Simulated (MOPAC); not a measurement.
# C2H6SSi (SMILES C1CS[SiH2]1), step by step

Wanted: a structure relaxation (MNDOD), then the harmonic vibrations, then energy and one-electron properties of C2H6SSi. 

Program for the calculation: MOPAC 23.2.5.

## 1. The molecule

C2H6SSi has 10 atoms, charge 0, and is taken as a singlet. SMILES: `C1CS[SiH2]1`. All atoms were displaced at random from a relaxed shape. The run starts from this shape.

Bond lengths: C1–C2 1.558 Å, C2–S3 1.722 Å, C1–Si4 1.875 Å, S3–Si4 2.220 Å, C1–H5 1.110 Å, C1–H6 1.008 Å, C2–H7 1.096 Å, C2–H8 1.241 Å, Si4–H9 1.460 Å, Si4–H10 1.424 Å. Some angles: C1–C2–S3 105.6°, C2–C1–Si4 95.8°, C2–S3–Si4 79.7°, C1–Si4–S3 78.9°, C1–C2–H7 111.8°, C1–C2–H8 108.2°, S3–C2–H7 114.0°, S3–C2–H8 114.9°, C2–C1–H5 114.9°, C2–C1–H6 105.5°.

## 2. A geometry optimisation at MNDOD (COSMO dmso) (run 1)

Contents of calc.mop:

```
GNORM=0.5 EPS=46.8 LBFGS CYCLES=300 MNDOD THREADS=1 AUX(PRECISION=6)
C2H6SSi, MNDOD
C1CS[SiH2]1
C     -0.622561 +1     0.331188 +1    -0.390927 +1
C     -0.117141 +1    -1.141300 +1    -0.331685 +1
S      1.272959 +1    -1.114559 +1     0.684171 +1
Si     0.696786 +1     1.029027 +1     0.743670 +1
H     -0.677652 +1     0.764973 +1    -1.410790 +1
H     -1.557380 +1     0.310436 +1    -0.015490 +1
H     -0.902363 +1    -1.828072 +1     0.004728 +1
H      0.090531 +1    -1.527467 +1    -1.492686 +1
H      0.334592 +1     1.427854 +1     2.100197 +1
H      1.719073 +1     1.876524 +1     0.229856 +1
```

The run is started by

```sh
$ mopac calc.mop
```

calc.out:

```text
MOPAC v23.2.5
MNDOD CALCULATION RESULTS
[...]
 *  GNORM      - EXIT WHEN GRADIENT NORM DROPS BELOW 0.500
[...]
           Empirical Formula: C2 H6 S Si  =    10 atoms
      MOLECULAR POINT GROUP   :   Cs
[...]
 CYCLE:     1 TIME:   0.008 TIME LEFT:  2.00D  GRAD.:   241.304 HEAT:  2.651630
[...]
 CYCLE:    20 TIME:   0.008 TIME LEFT:  2.00D  GRAD.:     0.452 HEAT: -18.65596
[...]
     HERBERTS TEST WAS SATISFIED IN BFGS
     SCF FIELD WAS ACHIEVED
[...]
          FINAL HEAT OF FORMATION =        -18.65596 KCAL/MOL =     -78.05654 KJ/MOL
          VAN DER WAALS AREA      =        124.44 SQUARE ANGSTROMS
          DIELECTRIC ENERGY       =         -0.25842 EV
          COSMO AREA              =        124.44 SQUARE ANGSTROMS
          COSMO VOLUME            =        118.72 CUBIC ANGSTROMS
          GRADIENT NORM           =          0.45242          =       0.14307 PER ATOM
          IONIZATION POTENTIAL    =         10.175355 EV
          HOMO LUMO ENERGIES (EV) =        -10.175  0.966
          NO. OF FILLED LEVELS    =         12
          MOLECULAR WEIGHT        =         90.2149         POINT GROUP:  Cs
[...]
 DIPOLE           X         Y         Z       TOTAL
 POINT-CHG.    -1.736     0.820    -1.084     2.205
 HYBRID        -0.671     0.233    -0.424     0.827
 SUM           -2.407     1.053    -1.508     3.029
[...]
 * JOB ENDED NORMALLY *
[...]
```

It took 0.22 s on 1 thread of Arm Neoverse N1, shared host.

Steps, from the record of the run:

```tsv
step	energy from the first frame kept (eV)	largest force (eV/Å)
0	0.0000	6.3517
1	-0.0250	6.2550
2	-0.7902	1.4133
3	-0.0250	6.2595
4	-0.7901	1.4171
5	-0.8439	0.6837
6	-0.8764	0.6190
7	-0.9018	0.3302
8	-0.9175	0.3386
9	-0.9144	0.7538
10	-0.9218	0.0966
11	-0.9224	0.0555
12	-0.9233	0.0570
13	-0.9236	0.1331
14	-0.9238	0.0389
15	-0.9238	0.0151
16	-0.9237	0.0149
17	-0.9238	0.0326
18	-0.9240	0.0113
19	-0.9240	0.0089
```

After the run. Bond lengths: C1–C2 1.565 Å, C2–S3 1.859 Å, C1–Si4 1.901 Å, S3–Si4 2.127 Å, C1–H5 1.114 Å, C1–H6 1.114 Å, C2–H7 1.111 Å, C2–H8 1.111 Å, Si4–H9 1.413 Å, Si4–H10 1.413 Å. Some angles: C1–C2–S3 101.6°, C2–C1–Si4 95.6°, C2–S3–Si4 80.3°, C1–Si4–S3 82.5°, C1–C2–H7 113.6°, C1–C2–H8 113.5°, S3–C2–H7 109.8°, S3–C2–H8 109.9°, C2–C1–H5 112.2°, C2–C1–H6 112.2°.

## 3. The harmonic vibrations at MNDOD (COSMO dmso) (run 2)

Contents of calc.mop:

```
MNDOD EPS=46.8 THERMO(200,400,100) PRECISE FORCE AUX(PRECISION=6) THREADS=1
C2H6SSi frequencies
C1CS[SiH2]1
C     -0.635089 +1     0.325635 +1    -0.388142 +1
C     -0.152455 +1    -1.163022 +1    -0.412071 +1
S      1.338478 +1    -1.091218 +1     0.696704 +1
Si     0.740315 +1     0.948218 +1     0.767174 +1
H     -0.640135 +1     0.782178 +1    -1.404012 +1
H     -1.667402 +1     0.427329 +1     0.018300 +1
H     -0.895281 +1    -1.878359 +1     0.001842 +1
H      0.144561 +1    -1.516535 +1    -1.422989 +1
H      0.338333 +1     1.424171 +1     2.035469 +1
H      1.665519 +1     1.870206 +1     0.228770 +1
```

The run is started by

```sh
$ mopac calc.mop
```

calc.out:

```text
MOPAC v23.2.5
MNDOD CALCULATION RESULTS
[...]
           Empirical Formula: C2 H6 S Si  =    10 atoms
      MOLECULAR POINT GROUP   :   Cs
[...]
 DIPOLE           X         Y         Z       TOTAL
 POINT-CHG.    -1.297    -1.779    -0.003     2.202
 HYBRID        -0.422    -0.711    -0.000     0.827
 SUM           -1.719    -2.490    -0.004     3.026
          GRADIENT NORM =   0.67770
[...]
          ZERO POINT ENERGY      48.679 KCAL/MOL
[...]
 FREQUENCY           134.09         C  1 -- C  2         +20.5% (509.8%)      0.0%
[...]
 FREQUENCY           451.42         C  2 -- Si 4         +13.9% (134.0%)     99.0%
[...]
 FREQUENCY          3235.19         C  1 -- H  5         +42.1% ( 67.2%)     97.2%
[...]
 FREQUENCY          3256.67         C  2 -- H  8         +42.2% ( 67.1%)     97.4%
[...]
 FREQUENCY          3292.58         C  1 -- H  6         +49.0% ( 69.5%)     96.5%
[...]
 FREQUENCY          3300.13         C  2 -- H  8         +49.1% ( 69.4%)     96.6%
[...]
           FORCE CONSTANT IN CARTESIAN COORDINATES (Millidynes/A)
    ATOM   CHEMICAL       X               Y               Z
   NUMBER   SYMBOL  FORCE CONSTANT  FORCE CONSTANT  FORCE CONSTANT
      1       C        7.433682        7.085866        8.463077
      2       C        7.853234        6.554296        8.749603
      3       S        3.778941        3.976135        0.516485
      4      Si        4.626767        5.215623        4.934026
      5       H        1.478616        1.761911        4.044900
      6       H        1.492538        1.745722        4.047167
      7       H        1.597051        1.733687        4.166273
      8       H        1.612095        1.748715        4.136201
      9       H        0.834803        0.827228        2.277756
     10       H        0.826080        0.819322        2.294385
[...]
 * JOB ENDED NORMALLY *
[...]
```

Wall time 1.4 s (1 thread of Arm Neoverse N1, shared host).

## 4. The charge distribution at MNDOD (COSMO dmso) (run 3)

Contents of input.mop:

```
prtint 1scf charge=0 mullik singlet esp eps=46.8 mndod aux(precision=6) threads=1
job C2H6SSi
C1CS[SiH2]1
C     -0.635089 1     0.325635 1    -0.388142 1
C     -0.152455 1    -1.163022 1    -0.412071 1
S      1.338478 1    -1.091218 1     0.696704 1
Si     0.740315 1     0.948218 1     0.767174 1
H     -0.640135 1     0.782178 1    -1.404012 1
H     -1.667402 1     0.427329 1     0.018300 1
H     -0.895281 1    -1.878359 1     0.001842 1
H      0.144561 1    -1.516535 1    -1.422989 1
H      0.338333 1     1.424171 1     2.035469 1
H      1.665519 1     1.870206 1     0.228770 1
```

The run is started by

```sh
$ mopac input.mop
```

input.out:

```text
MOPAC v23.2.5
MNDOD CALCULATION RESULTS

[... 38 lines left out ...]
           Empirical Formula: C2 H6 S Si  =    10 atoms

      MOLECULAR POINT GROUP   :   Cs

           The ESP method does not work with 'd' orbitals

           The ESP method does not work with 'd' orbitals

 *                                                                            *
 *     Error and normal termination messages reported in this calculation     *
 *                                                                            *
 *  The ESP method does not work with 'd' orbitals                            *
 * JOB ENDED NORMALLY                                                         *
 *                                                                            *

 TOTAL JOB TIME:             0.00 SECONDS

 == MOPAC DONE ==
```

Wall time 0.02 s (1 thread of Arm Neoverse N1, shared host).

The input was rejected.

## 5. What came out

| quantity | value |
| --- | --- |
| run 1, MNDOD: dipole moment | 3.03 D |
| run 1, MNDOD: HOMO energy | -10.18 eV |
| run 1, MNDOD: LUMO energy | 0.97 eV |
| run 1, MNDOD: HOMO–LUMO gap | 11.14 eV |
| run 1, MNDOD: heat of formation | -18.7 kcal/mol |
| run 2, MNDOD: lowest harmonic wavenumber | 134 cm⁻¹ |
| run 2, MNDOD: highest harmonic wavenumber | 3300 cm⁻¹ |
| run 2, MNDOD: zero-point energy | 203.7 kJ/mol |
| run 3, MNDOD | no result (refused) |

The optimisation (run 1, MNDOD) took 19 steps and changed the energy by -0.924 eV. All 24 modes are real, so the shape is a minimum at this level. 1 of the 3 runs gave no usable result.
